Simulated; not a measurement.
**RuBrCl3: a trial structure relaxed**

The task: take a trial cell of RuBrCl3 to zero force and stress.

Method: DFT PBE, scalar-relativistic, plane waves, PAW.

1 further run of the same task is left out (it didn't finish).

### 1 The starting structure

The structure is cubic, space group Pm-3m (No. 221). The conventional cell has a = 4.850 Å, b = 4.850 Å, c = 4.850 Å, α = 90.00°, β = 90.00°, γ = 90.00°. Ru (site symmetry m-3m) has 6 Cl at 2.43 Å as nearest neighbours. Around Br (site symmetry m-3m) lie 12 Cl at 3.43 Å. Cl (site symmetry 4/mmm) is surrounded by 2 Ru at 2.43 Å.

As a file:

```cif
data_structure
_symmetry_space_group_name_H-M 'Pm-3m'
_symmetry_Int_Tables_number 221
_cell_length_a 4.8502
_cell_length_b 4.8502
_cell_length_c 4.8502
_cell_angle_alpha 90.000
_cell_angle_beta 90.000
_cell_angle_gamma 90.000
_cell_volume 114.10
loop_
_atom_site_label
_atom_site_type_symbol
_atom_site_symmetry_multiplicity
_atom_site_Wyckoff_symbol
_atom_site_fract_x
_atom_site_fract_y
_atom_site_fract_z
_atom_site_occupancy
Ru1 Ru 1 a 0.00000 0.00000 0.00000 1
Br1 Br 1 b 0.50000 0.50000 0.50000 1
Cl1 Cl 3 d 0.50000 0.00000 0.00000 1
```

The cell is invented: species swapped into a database cell of SrCrO3 (Pm-3m, No. 221), with Br on the Sr sites, Ru on the Cr sites and Cl on the O sites. Its size is a rough estimate.

### 2 A first look at the guess

input.yaml

```yaml
crystal:
  lattice:
    - [4.85021061, 0.0, 0.0]
    - [0.0, 4.85021061, 0.0]
    - [0.0, 0.0, 4.85021061]
  atoms:
    - { symbol: Ru, position: [0.0, 0.0, 0.0], spin: 1.0 }
    - { symbol: Br, position: [0.5, 0.5, 0.5] }
    - { symbol: Cl, position: [0.5, 0.0, 0.0] }
    - { symbol: Cl, position: [0.0, 0.5, 0.0] }
    - { symbol: Cl, position: [0.0, 0.0, 0.5] }
basis:
  ecutwfc: 420
kpoints:
  mp_grid: { grid: [4, 4, 4] }
hamiltonian:
  xc: pbe
scf:
  occupations: { method: gaussian, width: 0.1 }
  lower_state_search: "off"
output:
  forces: true
  stress: true
  eigenvalues: true
  populations: true
magnetization:
  spin_polarized: true
```

Launch:

```
$ dft run input.yaml --threads 1 --pin off --max-ram 2560MiB --backend cpu --events-out ev --progress --plain --runs-dir out
```

Log (excerpt; [...] marks lines left out):

```text
[...]
SCF converged after 19 iterations
Magnetization: 1.1111 μB (22.5555 up, 21.4445 down)
Absolute magnetization: 1.8707 μB (∫|ρ↑−ρ↓|, with the PAW one-centre terms)
Spin contamination: 0.2919 ħ² per cell (⟨S²⟩ above its minimum at these occupations)
Per-site moments (μB) at R_I (Å): [(1.0834040331212687, 1.0003559383125002), (-0.33133360298456305, 1.414716935162001), (0.053480772508614396, 1.0003559383125002), (0.05348077250861482, 1.0003559383125002), (0.05348077250861472, 1.0003559383125002)]
Free energy (F): -11900.101849 eV
[...]
E sigma→0 (E₀):  -11900.083982 eV
Entropy (-TS):   -0.035735 eV (-7.147 meV/atom)
Fermi energy:    5.240538 eV
[...]
--- Forces (eV/Å), atoms counted from 1 ---
  atom   1  Ru    -0.00000000     0.00000000     0.00000000
  atom   2  Br     0.00000000    -0.00000000     0.00000000
  atom   3  Cl     0.00000000    -0.00000000    -0.00000000
  atom   4  Cl     0.00000000     0.00000000     0.00000000
  atom   5  Cl     0.00000000     0.00000000     0.00000000
[...]
--- Stress (GPa, compression-positive) ---
       -2.118844      -0.000000       0.000000
        0.000000      -2.118844       0.000000
        0.000000       0.000000      -2.118844
  P = ⅓ Tr σ = -2.1188 GPa (-21.188 kbar)
--- Band table (eV; the first three rows and the last of 20) ---
  k-point 0 ↑: bands = ["-68.0264", "-38.0436", "-38.0436", "-38.0436", "-10.4981", "-9.6481", "-9.6481", "-7.5836", "0.5944", "0.5944", "0.5944", "2.8394", "2.8394", "2.8394", "2.9594", "2.9594", "2.9594", "3.1557", "3.1557", "3.1557", "4.0044", "4.0044", "5.3222", "5.3222", "5.3222", [...]
--- Löwdin populations: 5 sites ---
  site symbol       q [e]    m [muB]
     0     Ru     15.3035     1.2091
     1     Br      7.1548    -0.3665
     2     Cl      7.1239     0.0840
     3     Cl      7.1239     0.0840
     4     Cl      7.1239     0.0840
  spilling = 0.003865 (of n_electrons = 44.000000)
```

It took 9.4 s on 1 thread of Intel Xeon at 2.70GHz, shared host; peak memory 0.41 GiB.

Site by site:

```
atom  moment in the atom's sphere (μB)  Löwdin electrons
 Ru1                              1.08             15.30
 Br2                             -0.33              7.15
 Cl3                              0.05              7.12
 Cl4                              0.05              7.12
 Cl5                              0.05              7.12
```

The Löwdin counts miss 0.17 of the 44 electrons, which the atomic orbitals do not span, so they are no charges.

The probe gives pressure -2.1 GPa, largest force 0.00 eV/Å, gap on this mesh none (metal). The relaxation goes to the converged mesh at once.

### 3 Final relaxation

input.yaml

```yaml
crystal:
  lattice:
    - [4.85021061, 0.0, 0.0]
    - [0.0, 4.85021061, 0.0]
    - [0.0, 0.0, 4.85021061]
  atoms:
    - { symbol: Ru, position: [0.0, 0.0, 0.0], spin: 1.19 }
    - { symbol: Br, position: [0.5, 0.5, 0.5], spin: -0.36 }
    - { symbol: Cl, position: [0.5, 0.0, 0.0] }
    - { symbol: Cl, position: [0.0, 0.5, 0.0] }
    - { symbol: Cl, position: [0.0, 0.0, 0.5] }
basis:
  ecutwfc: 420
kpoints:
  mp_grid: { grid: [8, 8, 8] }
hamiltonian:
  xc: pbe
scf:
  occupations: { method: gaussian, width: 0.1 }
output:
  forces: true
  stress: true
  eigenvalues: true
  populations: true
magnetization:
  spin_polarized: true
relax:
  adjacent_minimum: "off"
  f_tol: 0.01
  max_steps: 80
  cell: { stress_tol: 0.05 }
```

Launch:

```
$ dft run input.yaml --threads 1 --pin off --max-ram 2560MiB --backend cpu --events-out ev --progress --plain --runs-dir out
```

Log (excerpt; [...] marks lines left out):

```text
Warning: RAYON_NUM_THREADS=1 ignored (pool sized by the plan → 1); use --threads N
[...]
Pseudopotentials: kind: paw
Pseudopotential: Ru, paw, valence charge 16, recommended cutoff 420 eV (normal), Ru.paw
Pseudopotential: Br, paw, valence charge 7, recommended cutoff 420 eV (normal), Br.paw
Pseudopotential: Cl, paw, valence charge 7, recommended cutoff 420 eV (normal), Cl.paw
Functional definition: PBE
[...]
Crystal: 5 atoms, lattice volume = 114.099 Å³
Basis set: ecut = 420 eV, 2205 PW (Γ), exchange–correlation on 72×72×72 points (8 copies of the dense FFT grid, shifted against one another)
Bands: 28, of which v1, the nominal top of the filled ones, is band 22 counted from 1 (21 counted from 0)
Symmetry: 48 space group operations
Space group: Pm-3m (ITA 221), of the structure as read, at distance tolerance 4.9e-5 Å
[...]
  F+E_penalty+E_count = -11900.02415411 eV   max|allowed force component| = 2.018e-30 eV/Å   (the final SCF, on the basis selected at the relaxed cell)
  cell:  # Å, volume = 109.6081 Å³
    - [4.785723535052224, -2.3753135980775907e-33, -1.2197556314452493e-33]
    - [-1.3481509610710651e-33, 4.785723535052224, 6.419766481290786e-35]
    - [-1.2197556314452493e-33, 6.419766481290786e-35, 4.785723535052224]
  atoms:
    - { symbol: Ru, position: [3.722641072746759e-37, -1.1374736611407028e-37, 2.06813392884982e-38] }
    - { symbol: Br, position: [0.5, 0.5, 0.5] }
    - { symbol: Cl, position: [0.5, -4.239674555084986e-37, 2.0681339294533226e-38] }
    - { symbol: Cl, position: [3.7226410730625936e-37, 0.5, 2.0681339295269572e-38] }
    - { symbol: Cl, position: [3.7226410730553237e-37, -8.37594241391233e-37, 0.5] }
--- Löwdin populations: 5 sites ---
  site symbol       q [e]    m [muB]
     0     Ru     15.3209     1.0893
     1     Br      7.1849    -0.1494
     2     Cl      7.1040     0.1137
     3     Cl      7.1040     0.1137
     4     Cl      7.1040     0.1137
  spilling = 0.004138 (of n_electrons = 44.000000)
```

Run time: 91 s. Hardware: 1 thread of Intel Xeon at 2.70GHz, shared host; peak memory 0.54 GiB.

The steps of the relaxation:

```csv
step,E - E(step 1) (eV/cell),largest force component (eV/Å),pressure (GPa),volume (Å³)
1,0.0000,0.0000,-1.41,114.10
2,-0.0149,0.0000,-0.72,111.85
3,-0.0204,0.0000,0.04,109.61
4,-0.0200,0.0000,0.05,109.61
```

Step 1 is the start. Step 4 repeats the geometry before it on a plane-wave basis chosen anew for that cell, so its energy need not be comparable with the rows above.

|  | before | after | change |
| --- | --- | --- | --- |
| a (Å) | 4.850 | 4.786 | -1.3 % |
| b (Å) | 4.850 | 4.786 | -1.3 % |
| c (Å) | 4.850 | 4.786 | -1.3 % |
| volume (Å³/atom) | 22.82 | 21.92 | -3.9 % |
| shortest distance (Å) | 2.425 | 2.393 | -1.3 % |
| space group (0.01 Å) | Pm-3m | Pm-3m | same |

The run keeps the 48 symmetry operations of the start, so it could not have lowered the symmetry.

By site:

```
atom  moment in the atom's sphere (μB)  Löwdin electrons
 Ru1                              0.98             15.32
 Br2                             -0.13              7.18
 Cl3                              0.08              7.10
 Cl4                              0.08              7.10
 Cl5                              0.08              7.10
```

The Löwdin counts miss 0.18 of the 44 electrons, which the atomic orbitals do not span, so they are no charges.

### 4 Outcome

| quantity | value |
| --- | --- |
| symmetry at the end (tolerance 0.05 Å) | space group Pm-3m (No. 221) |
| conventional cell | a = 4.786 Å, b = 4.786 Å, c = 4.786 Å, α = 90.00°, β = 90.00°, γ = 90.00° |
| volume | 21.92 Å³/atom |
| energy over the elements (uncorrected; H, N, O, F and Cl as molecules) | +0.04 eV/atom |
| gap on the mesh | none (metal) |
| total moment | 1.30 μB/cell |

In words: The space group Pm-3m (No. 221) is kept, and the volume per atom shrinks by 3.9 % from the first guess. The formation energy of this structure is too near zero to say whether it is bound against the elements. No finished test with a distortion of lower symmetry is shown, so the end may be a saddle point. Other magnetic orders were not searched.
